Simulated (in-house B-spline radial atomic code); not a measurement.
**Ac⁵⁺: excited configurations**

Wanted: excitation energies of Ac⁵⁺ as differences of total energies (ΔSCF).

Program: in-house B-spline radial atomic code version 1. Level of theory: scalar-relativistic (spin-free one-electron X2C) B3LYP, spin-polarised, spherical density, exact exchange averaged over the configuration, Fermi nucleus, basis-set limit. These are calculated values, not measurements, unless marked.

**1. The atom as given**

```
element       : actinium (Z = 89)
charge        : +5
electrons     : 84
configuration : [Xe] 4f14 5d10 6s2 6p4
Hamiltonian   : scalar-relativistic (X2C)
nucleus       : Fermi, rms radius 5.670 fm
```

The outer shells:

[Xe] 4f14 5d10 6s2 6p4
```
[Xe] core
4f [↑↓][↑↓][↑↓][↑↓][↑↓][↑↓][↑↓]
5d [↑↓][↑↓][↑↓][↑↓][↑↓]
6s [↑↓]
6p [↑↓][↑ ][↑ ]
```

Where spins are not typed, each open shell is filled with up spins first.

**2. The base configuration**

Settings, as recorded:

```ini
Z = 89
electrons = 84.0
configuration = [Xe] 4f14 5d10 6s2 6p4
hamiltonian = x2c
method = b3lyp
spin_polarised = True
nucleus = fermi
rms_radius = 5.669742287528599
mass_number = 227
atomic_mass = 227.027750594
speed_of_light = 137.035999084
exact_exchange = averaged over the configuration
```

The run is started by

```
python run_scf.py task.json out
```

One command runs all members of the session, one after another, from task.json.

Main fields of the result record, rounded:

```text
status: converged
scf [iteration, energy, orbital gradient]:
  - [1, -25700.8731855, 1.23]
  - [2, -25705.941586, 0.234]
  - [3, -25706.9630154, 0.0622]
  - [4, -25707.0341074, 0.0206]
  - [5, -25707.041346, 0.00737]
  - [6, -25707.0423877, 0.000885]
  - [7, -25707.0423986, 0.000345]
  - [8, -25707.0424009, 1.14e-05]
  - [9, -25707.0424009, 7.49e-07]
energy [hartree]: {"total": -25707.0424009, "kinetic": 30967.4271706, "nuclear": -65756.9941293, "coulomb": 9538.0844227, "exact_exchange": -89.6283078737, "xc": -365.931557031}
orbitals [hartree, bohr; first row names the columns]:
  - ["name", "occ", "eps", "<r>", "<r^2>", "<1/r>", "r_max"]
  - ["1s up", 1.0, -3923.6542, 0.01341, 0.00025838, 132.4, 0.0075562]
  - ["1s down", 1.0, -3923.6503, 0.01341, 0.00025838, 132.4, 0.0075561]
  - ["2s up", 1.0, -726.92794, 0.059215, 0.0042263, 31.53, 0.050581]
  - ["2s down", 1.0, -726.92616, 0.059215, 0.0042263, 31.53, 0.050581]
  - ["2p up", 3.0, -615.33837, 0.054828, 0.0036999, 23.697, 0.0422]
  - ["2p down", 3.0, -615.33511, 0.054828, 0.0037, 23.697, 0.0422]
  - ["3s up", 1.0, -183.28171, 0.15459, 0.027504, 11.179, 0.14368]
  - ["3s down", 1.0, -183.27903, 0.15459, 0.027504, 11.179, 0.14369]
  - ["3p up", 3.0, -151.77153, 0.15761, 0.02894, 9.1359, 0.14492]
  - ["3p down", 3.0, -151.76817, 0.15761, 0.02894, 9.1358, 0.14493]
  - ["3d up", 5.0, -121.0308, 0.14416, 0.024309, 8.3107, 0.11862]
  - ["3d down", 5.0, -121.02846, 0.14416, 0.024309, 8.3107, 0.11862]
  - ["4s up", 1.0, -47.230253, 0.33766, 0.12883, 4.6866, 0.32098]
  - ["4s down", 1.0, -47.225406, 0.33766, 0.12883, 4.6865, 0.32099]
  - ["4p up", 3.0, -36.818452, 0.36091, 0.1481, 3.9596, 0.34005]
  - ["4p down", 3.0, -36.813147, 0.36091, 0.1481, 3.9595, 0.34006]
  - ["4d up", 5.0, -25.274408, 0.37721, 0.16393, 3.5195, 0.34496]
  - ["4d down", 5.0, -25.270074, 0.37718, 0.1639, 3.5197, 0.34497]
  - ["5s up", 1.0, -11.653381, 0.71537, 0.57207, 2.0146, 0.67539]
  - ["5s down", 1.0, -11.640802, 0.71553, 0.57228, 2.0138, 0.67555]
  - ["5p up", 3.0, -8.4619405, 0.80175, 0.72152, 1.6992, 0.74644]
  - ["5p down", 3.0, -8.4495805, 0.80173, 0.7213, 1.6986, 0.7468]
  - ["4f up", 7.0, -13.099372, 0.37878, 0.16876, 3.1528, 0.30229]
  - ["4f down", 7.0, -13.095293, 0.37874, 0.16872, 3.1531, 0.30228]
  - ["5d up", 5.0, -4.8250568, 0.95762, 1.0414, 1.3773, 0.85674]
  - ["5d down", 5.0, -4.8096629, 0.95407, 1.0328, 1.3817, 0.85627]
  - ["6s up", 1.0, -3.2851386, 1.5559, 2.6894, 0.85749, 1.4502]
  - ["6s down", 1.0, -3.1987099, 1.5497, 2.6716, 0.86419, 1.4424]
  - ["6p up", 3.0, -2.4431793, 1.8202, 3.6846, 0.71106, 1.6857]
  - ["6p down", 1.0, -2.3762329, 1.8272, 3.7194, 0.70978, 1.6834]
sum_r [bohr^k]: {"-1": 775.3651, "1": 41.2791, "2": 41.62862}
```

Run time: 0.89 s. Hardware: 1 thread, shared host.

**3. [Kr] 4d9 4f14 5s2 5p6 5d10 6s2 6p4 7p1**

Settings: those of step 2 with these lines changed.

```diff
@@ -2,3 +2,3 @@
 electrons = 84.0
-configuration = [Xe] 4f14 5d10 6s2 6p4
+configuration = [Kr] 4d9 4f14 5s2 5p6 5d10 6s2 6p4 7p1
 hamiltonian = x2c
```

Result record:

```text
status: converged
iterations: 9
energy [hartree]: {"total": -25682.5989702, "kinetic": 30944.3604076, "nuclear": -65621.101364, "coulomb": 9447.09001529, "exact_exchange": -88.7479190892, "xc": -364.200110001}
orbitals [hartree, bohr; first row names the columns]:
  - ["name", "occ", "eps", "<r>"]
  - ["1s up", 1.0, -3925.2108, 0.01341]
  - ["1s down", 1.0, -3925.2046, 0.01341]
  - ["2s up", 1.0, -728.51287, 0.059213]
  - ["2s down", 1.0, -728.46489, 0.059211]
  - ["2p up", 3.0, -616.92581, 0.054825]
  - ["2p down", 3.0, -616.87956, 0.054823]
  - ["3s up", 1.0, -184.70061, 0.15455]
  - ["3s down", 1.0, -184.6766, 0.15454]
  - ["3p up", 3.0, -153.18927, 0.15756]
  - ["3p down", 3.0, -153.16196, 0.15755]
  - ["3d up", 5.0, -122.47776, 0.14408]
  - ["3d down", 5.0, -122.43338, 0.14412]
  - ["4s up", 1.0, -48.48372, 0.33683]
  - ["4s down", 1.0, -48.373836, 0.33686]
  - ["4p up", 3.0, -38.035586, 0.35962]
  - ["4p down", 3.0, -37.917128, 0.35973]
  - ["4d up", 5.0, -26.467031, 0.37501]
  - ["4d down", 4.0, -26.380601, 0.37559]
  - ["4f up", 7.0, -14.280756, 0.3744]
  - ["4f down", 7.0, -14.197685, 0.37457]
  - ["5s up", 1.0, -12.37558, 0.70672]
  - ["5s down", 1.0, -12.34065, 0.70751]
  - ["5p up", 3.0, -9.1088449, 0.78887]
  - ["5p down", 3.0, -9.0792105, 0.78956]
  - ["5d up", 5.0, -5.3706716, 0.93102]
  - ["5d down", 5.0, -5.3417198, 0.92841]
  - ["6s up", 1.0, -3.5980065, 1.505]
  - ["6s down", 1.0, -3.4994954, 1.5022]
  - ["6p up", 3.0, -2.6949972, 1.7459]
  - ["6p down", 1.0, -2.6201456, 1.7547]
  - ["7p up", 1.0, -1.2321884, 3.4183]
sum_r [bohr^k]: {"-1": 773.8438, "1": 43.48597, "2": 52.03197}
energy_minus_base [hartree]: 24.4434307
```

Wall time 0.79 s (1 thread, shared host).

energy_minus_base is the energy less that of the reference run.

**4. Configuration [Xe] 4f14 5d10 6s1 6p4 7f1**

Settings: those of step 3 with these lines changed.

```diff
@@ -2,3 +2,3 @@
 electrons = 84.0
-configuration = [Kr] 4d9 4f14 5s2 5p6 5d10 6s2 6p4 7p1
+configuration = [Xe] 4f14 5d10 6s1 6p4 7f1
 hamiltonian = x2c
```

Result record:

```text
status: converged
iterations: 10
energy [hartree]: {"total": -25704.3150814, "kinetic": 30963.550419, "nuclear": -65718.0874393, "coulomb": 9505.32643071, "exact_exchange": -89.5295040243, "xc": -365.574987784}
orbitals [hartree, bohr; first row names the columns]:
  - ["name", "occ", "eps", "<r>"]
  - ["1s up", 1.0, -3924.0748, 0.01341]
  - ["1s down", 1.0, -3924.0656, 0.01341]
  - ["2s up", 1.0, -727.33613, 0.059215]
  - ["2s down", 1.0, -727.33127, 0.059215]
  - ["2p up", 3.0, -615.74659, 0.054827]
  - ["2p down", 3.0, -615.74138, 0.054828]
  - ["3s up", 1.0, -183.68571, 0.15459]
  - ["3s down", 1.0, -183.67909, 0.15459]
  - ["3p up", 3.0, -152.17546, 0.15761]
  - ["3p down", 3.0, -152.16936, 0.15761]
  - ["3d up", 5.0, -121.43461, 0.14415]
  - ["3d down", 5.0, -121.43012, 0.14415]
  - ["4s up", 1.0, -47.632097, 0.33765]
  - ["4s down", 1.0, -47.621332, 0.33766]
  - ["4p up", 3.0, -37.219857, 0.3609]
  - ["4p down", 3.0, -37.210367, 0.36089]
  - ["4d up", 5.0, -25.675318, 0.37718]
  - ["4d down", 5.0, -25.667091, 0.37713]
  - ["5s up", 1.0, -12.046894, 0.71503]
  - ["5s down", 1.0, -12.020349, 0.71539]
  - ["5p up", 3.0, -8.8523709, 0.80103]
  - ["5p down", 3.0, -8.8284336, 0.80013]
  - ["4f up", 7.0, -13.499942, 0.37872]
  - ["4f down", 7.0, -13.491983, 0.37864]
  - ["5d up", 5.0, -5.2081488, 0.95431]
  - ["5d down", 5.0, -5.1756472, 0.94844]
  - ["6s up", 1.0, -3.6175611, 1.5309]
  - ["6p up", 3.0, -2.7401762, 1.7717]
  - ["6p down", 1.0, -2.6248385, 1.7891]
  - ["7f up", 1.0, -0.61776127, 5.9917]
sum_r [bohr^k]: {"-1": 774.9212, "1": 45.45867, "2": 78.3152}
energy_minus_base [hartree]: 2.72731949
```

Wall time 0.76 s (1 thread, shared host).

**5. Run with [Xe] 4f14 5d10 6s1 6p4 7p1**

Settings: those of step 4 with these lines changed.

```diff
@@ -2,3 +2,3 @@
 electrons = 84.0
-configuration = [Xe] 4f14 5d10 6s1 6p4 7f1
+configuration = [Xe] 4f14 5d10 6s1 6p4 7p1
 hamiltonian = x2c
```

Result record:

```text
status: converged
iterations: 9
energy [hartree]: {"total": -25704.9532252, "kinetic": 30964.2803069, "nuclear": -65728.9556948, "coulomb": 9514.90582267, "exact_exchange": -89.5369207799, "xc": -365.646739179}
orbitals [hartree, bohr; first row names the columns]:
  - ["name", "occ", "eps", "<r>"]
  - ["1s up", 1.0, -3923.9536, 0.01341]
  - ["1s down", 1.0, -3923.9438, 0.01341]
  - ["2s up", 1.0, -727.21806, 0.059215]
  - ["2s down", 1.0, -727.21293, 0.059215]
  - ["2p up", 3.0, -615.62839, 0.054828]
  - ["2p down", 3.0, -615.62268, 0.054828]
  - ["3s up", 1.0, -183.57005, 0.15459]
  - ["3s down", 1.0, -183.5634, 0.15459]
  - ["3p up", 3.0, -152.05984, 0.15761]
  - ["3p down", 3.0, -152.05363, 0.15761]
  - ["3d up", 5.0, -121.3188, 0.14415]
  - ["3d down", 5.0, -121.31431, 0.14415]
  - ["4s up", 1.0, -47.517138, 0.33765]
  - ["4s down", 1.0, -47.505892, 0.33766]
  - ["4p up", 3.0, -37.105, 0.3609]
  - ["4p down", 3.0, -37.094932, 0.36089]
  - ["4d up", 5.0, -25.560376, 0.37719]
  - ["4d down", 5.0, -25.551738, 0.37713]
  - ["5s up", 1.0, -11.933639, 0.71502]
  - ["5s down", 1.0, -11.906579, 0.71543]
  - ["5p up", 3.0, -8.7391633, 0.80108]
  - ["5p down", 3.0, -8.7150168, 0.80018]
  - ["4f up", 7.0, -13.385019, 0.37873]
  - ["4f down", 7.0, -13.376902, 0.37865]
  - ["5d up", 5.0, -5.0954006, 0.95475]
  - ["5d down", 5.0, -5.0627066, 0.94864]
  - ["6s up", 1.0, -3.5118737, 1.5323]
  - ["6p up", 3.0, -2.6371624, 1.7781]
  - ["6p down", 1.0, -2.5216442, 1.799]
  - ["7p up", 1.0, -1.2164203, 3.4626]
sum_r [bohr^k]: {"-1": 775.0433, "1": 42.96382, "2": 51.37096}
energy_minus_base [hartree]: 2.08917573
```

Wall time 0.74 s (1 thread, shared host).

**6. Run with [Xe] 4f13 5d10 6s2 6p4 7s1**

Settings: those of step 5 with these lines changed.

```diff
@@ -2,3 +2,3 @@
 electrons = 84.0
-configuration = [Xe] 4f14 5d10 6s1 6p4 7p1
+configuration = [Xe] 4f13 5d10 6s2 6p4 7s1
 hamiltonian = x2c
```

Result record:

```text
status: converged
iterations: 9
energy [hartree]: {"total": -25695.0517749, "kinetic": 30958.4500979, "nuclear": -65653.5745381, "coulomb": 9453.5116001, "exact_exchange": -88.989757764, "xc": -364.449177015}
orbitals [hartree, bohr; first row names the columns]:
  - ["name", "occ", "eps", "<r>"]
  - ["1s up", 1.0, -3924.8457, 0.01341]
  - ["1s down", 1.0, -3924.8399, 0.01341]
  - ["2s up", 1.0, -728.20069, 0.059219]
  - ["2s down", 1.0, -728.19568, 0.059218]
  - ["2p up", 3.0, -616.60334, 0.054832]
  - ["2p down", 3.0, -616.59728, 0.054832]
  - ["3s up", 1.0, -184.66766, 0.15459]
  - ["3s down", 1.0, -184.61758, 0.15457]
  - ["3p up", 3.0, -153.15545, 0.15761]
  - ["3p down", 3.0, -153.10118, 0.15758]
  - ["3d up", 5.0, -122.40781, 0.14417]
  - ["3d down", 5.0, -122.36011, 0.14413]
  - ["4s up", 1.0, -48.441309, 0.33676]
  - ["4s down", 1.0, -48.360824, 0.33683]
  - ["4p up", 3.0, -37.98707, 0.35957]
  - ["4p down", 3.0, -37.908253, 0.35967]
  - ["4d up", 5.0, -26.41557, 0.37496]
  - ["4d down", 5.0, -26.332048, 0.37513]
  - ["5s up", 1.0, -12.333023, 0.70682]
  - ["5s down", 1.0, -12.297791, 0.70757]
  - ["5p up", 3.0, -9.0666353, 0.78914]
  - ["5p down", 3.0, -9.0372241, 0.78969]
  - ["4f up", 7.0, -14.260236, 0.37397]
  - ["4f down", 6.0, -14.187341, 0.37431]
  - ["5d up", 5.0, -5.3301553, 0.93135]
  - ["5d down", 5.0, -5.3019608, 0.92908]
  - ["6s up", 1.0, -3.5623864, 1.506]
  - ["6s down", 1.0, -3.4628273, 1.5033]
  - ["6p up", 3.0, -2.6610658, 1.7539]
  - ["6p down", 1.0, -2.5850176, 1.7568]
  - ["7s up", 1.0, -1.496413, 2.9522]
sum_r [bohr^k]: {"-1": 774.2095, "1": 43.04892, "2": 48.87506}
energy_minus_base [hartree]: 11.9906261
```

Wall time 0.66 s (1 thread, shared host).

**7. [Xe] 4f14 5d10 5f1 6s2 6p3**

Settings: those of step 6 with these lines changed.

```diff
@@ -2,3 +2,3 @@
 electrons = 84.0
-configuration = [Xe] 4f13 5d10 6s2 6p4 7s1
+configuration = [Xe] 4f14 5d10 5f1 6s2 6p3
 hamiltonian = x2c
```

Result record:

```text
status: converged
iterations: 10
energy [hartree]: {"total": -25706.3940634, "kinetic": 30966.2943388, "nuclear": -65762.0733813, "coulomb": 9545.12849906, "exact_exchange": -89.6543193581, "xc": -366.089200671}
orbitals [hartree, bohr; first row names the columns]:
  - ["name", "occ", "eps", "<r>"]
  - ["1s up", 1.0, -3923.5945, 0.01341]
  - ["1s down", 1.0, -3923.5888, 0.01341]
  - ["2s up", 1.0, -726.85126, 0.059215]
  - ["2s down", 1.0, -726.84868, 0.059215]
  - ["2p up", 3.0, -615.26332, 0.054827]
  - ["2p down", 3.0, -615.25859, 0.054827]
  - ["3s up", 1.0, -183.19171, 0.15459]
  - ["3s down", 1.0, -183.18481, 0.15459]
  - ["3p up", 3.0, -151.6819, 0.15761]
  - ["3p down", 3.0, -151.67382, 0.15761]
  - ["3d up", 5.0, -120.94161, 0.14415]
  - ["3d down", 5.0, -120.93541, 0.14415]
  - ["4s up", 1.0, -47.141267, 0.33766]
  - ["4s down", 1.0, -47.132122, 0.33767]
  - ["4p up", 3.0, -36.72974, 0.36092]
  - ["4p down", 3.0, -36.720212, 0.36092]
  - ["4d up", 5.0, -25.185802, 0.37721]
  - ["4d down", 5.0, -25.177553, 0.37717]
  - ["5s up", 1.0, -11.569994, 0.71592]
  - ["5s down", 1.0, -11.540929, 0.71574]
  - ["5p up", 3.0, -8.3842396, 0.80304]
  - ["5p down", 3.0, -8.3510246, 0.80219]
  - ["4f up", 7.0, -13.01068, 0.37881]
  - ["4f down", 7.0, -13.001069, 0.37873]
  - ["5d up", 5.0, -4.7618247, 0.96201]
  - ["5d down", 5.0, -4.7163843, 0.95542]
  - ["5f up", 1.0, -1.6946179, 1.5272]
  - ["6s up", 1.0, -3.2629343, 1.5643]
  - ["6s down", 1.0, -3.1138027, 1.5584]
  - ["6p up", 3.0, -2.4310431, 1.8285]
sum_r [bohr^k]: {"-1": 775.4222, "1": 41.05604, "2": 40.88422}
energy_minus_base [hartree]: 0.648337485
```

Wall time 0.66 s (1 thread, shared host).

**8. [Xe] 4f14 5d9 6s2 6p4 7s1**

Settings: those of step 7 with these lines changed.

```diff
@@ -2,3 +2,3 @@
 electrons = 84.0
-configuration = [Xe] 4f14 5d10 5f1 6s2 6p3
+configuration = [Xe] 4f14 5d9 6s2 6p4 7s1
 hamiltonian = x2c
```

Result record:

```text
status: converged
iterations: 9
energy [hartree]: {"total": -25703.5553463, "kinetic": 30964.882738, "nuclear": -65713.2425536, "coulomb": 9499.52642478, "exact_exchange": -89.3739321096, "xc": -365.348023346}
orbitals [hartree, bohr; first row names the columns]:
  - ["name", "occ", "eps", "<r>"]
  - ["1s up", 1.0, -3924.1609, 0.01341]
  - ["1s down", 1.0, -3924.155, 0.01341]
  - ["2s up", 1.0, -727.45108, 0.059215]
  - ["2s down", 1.0, -727.44003, 0.059215]
  - ["2p up", 3.0, -615.86092, 0.054828]
  - ["2p down", 3.0, -615.84928, 0.054827]
  - ["3s up", 1.0, -183.78955, 0.15458]
  - ["3s down", 1.0, -183.78213, 0.15458]
  - ["3p up", 3.0, -152.27891, 0.1576]
  - ["3p down", 3.0, -152.2707, 0.1576]
  - ["3d up", 5.0, -121.54177, 0.14415]
  - ["3d down", 5.0, -121.5319, 0.14415]
  - ["4s up", 1.0, -47.726109, 0.33761]
  - ["4s down", 1.0, -47.710796, 0.33762]
  - ["4p up", 3.0, -37.311752, 0.36085]
  - ["4p down", 3.0, -37.296788, 0.36085]
  - ["4d up", 5.0, -25.766918, 0.3771]
  - ["4d down", 5.0, -25.750727, 0.37713]
  - ["5s up", 1.0, -12.116317, 0.71329]
  - ["5s down", 1.0, -12.05681, 0.71296]
  - ["5p up", 3.0, -8.905145, 0.79758]
  - ["5p down", 3.0, -8.8373402, 0.79721]
  - ["4f up", 7.0, -13.590569, 0.37852]
  - ["4f down", 7.0, -13.576147, 0.3783]
  - ["5d up", 5.0, -5.2284647, 0.94458]
  - ["5d down", 4.0, -5.1703524, 0.94219]
  - ["6s up", 1.0, -3.5373726, 1.5158]
  - ["6s down", 1.0, -3.4270738, 1.5161]
  - ["6p up", 3.0, -2.6428812, 1.7656]
  - ["6p down", 1.0, -2.5609596, 1.7719]
  - ["7s up", 1.0, -1.489709, 2.9654]
sum_r [bohr^k]: {"-1": 774.8773, "1": 42.84803, "2": 48.86221}
energy_minus_base [hartree]: 3.48705462
```

It took 0.7 s on 1 thread, shared host.

**9. The excitation energies**

| net move | configuration | 2|M_S|+1 | energy above the reference (eV) | largest <r> (bohr) |
| --- | --- | --- | --- | --- |
| 6p → 5f | [Xe] 4f14 5d10 5f1 6s2 6p3 | 5 | 17.642 | 1.83 |
| 6s → 7p | [Xe] 4f14 5d10 6s1 6p4 7p1 | 5 | 56.849 | 3.46 |
| 6s → 7f | [Xe] 4f14 5d10 6s1 6p4 7f1 | 5 | 74.214 | 5.99 |
| 5d → 7s | [Xe] 4f14 5d9 6s2 6p4 7s1 | 5 | 94.888 | 2.97 |
| 4f → 7s | [Xe] 4f13 5d10 6s2 6p4 7s1 | 5 | 326.28 | 2.95 |
| 4d → 7p | [Kr] 4d9 4f14 5s2 5p6 5d10 6s2 6p4 7p1 | 5 | 665.14 | 3.42 |

The lowest of them is 6p → 5f at 17.642 eV and the highest 4d → 7p at 665.14 eV. 2 of them lie more than 60 % above minus the reference's highest level (64.661 eV), in the range where a state can decay by emitting an electron. The reference has 2|M_S|+1 = 3; 6 of the configurations differ from it in spin. These are spherical averages at the typed spins, not spectroscopic levels.
